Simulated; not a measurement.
# LiAcO2 (NaFeO2 type): a single-point run

Aim: a sound single-point run of LiAcO2 (NaFeO2 type). The structure is shown as the input types it.

Program: an electronic-structure code. Level of theory: DFT PBE, scalar-relativistic, plane waves, PAW. These are calculated values, not measurements.

## (1) The system as given

It takes space group R-3m (No. 166, trigonal). Conventional cell: a = 3.790 Å, b = 3.790 Å, c = 15.479 Å, α = 90.00°, β = 90.00°, γ = 120.00°. Li (site symmetry -3m) is surrounded by 6 O at 2.56 Å. Ac (site symmetry -3m) is surrounded by 6 O at 2.52 Å. O (site symmetry 3m) has 3 Ac at 2.52 Å and 3 Li at 2.56 Å as nearest neighbours.

As a file:

```
CELL_PARAMETERS angstrom
1.89496 1.09406 5.15959
-1.89496 1.09406 5.15959
0.00000 -2.18811 5.15959
ATOMIC_POSITIONS crystal
Li 0.50000 0.50000 0.50000
Ac 0.00000 0.00000 0.00000
O 0.25222 0.25222 0.25222
O 0.74778 0.74778 0.74778
```

## (2) The run

Input file input.yaml:

```yaml
crystal:
  lattice:
    - [1.894962294902, 1.094056990904, 5.159587757501]
    - [-1.894962294902, 1.094056990904, 5.159587757501]
    - [0.0, -2.188113982293, 5.159587757398]
  atoms:
    - { symbol: Li, position: [0.5, 0.5, 0.5] }
    - { symbol: Ac, position: [0.0, 0.0, 0.0] }
    - { symbol: O, position: [0.2522208462, 0.2522208462, 0.2522208462] }
    - { symbol: O, position: [0.7477791538, 0.7477791538, 0.7477791538] }
basis:
  ecutwfc: 600
  ecutrho_ratio: 5
kpoints:
  mp_grid: { grid: [8, 8, 8] }
hamiltonian:
  xc: pbe
scf:
  occupations: { method: gaussian, width: 0.05 }
  max_iter: 50
output:
  forces: true
  stress: true
total_charge: 4
```

Command:

```
dft run input.yaml --threads 2 --pin off --max-ram 3072MiB --backend cpu --events-out ev --progress --plain --runs-dir out
```

Q: Will this input give a usable result? If not, why, and what should change?

The run converged and reported no error. It gives a pressure of 56 GPa, which is large and calls for a look at the input.

In the input, total_charge is 4. The net charge is not the one intended, so the run treats another number of electrons.

The test: delete total_charge (the default then holds).

The run behind this (4 atoms in its input) took 4.4 s on 2 threads of Intel Xeon 6975P-C (Granite Rapids), with a peak memory of 0.57 GiB. The host was shared, so the time is rough. The program was a development build.
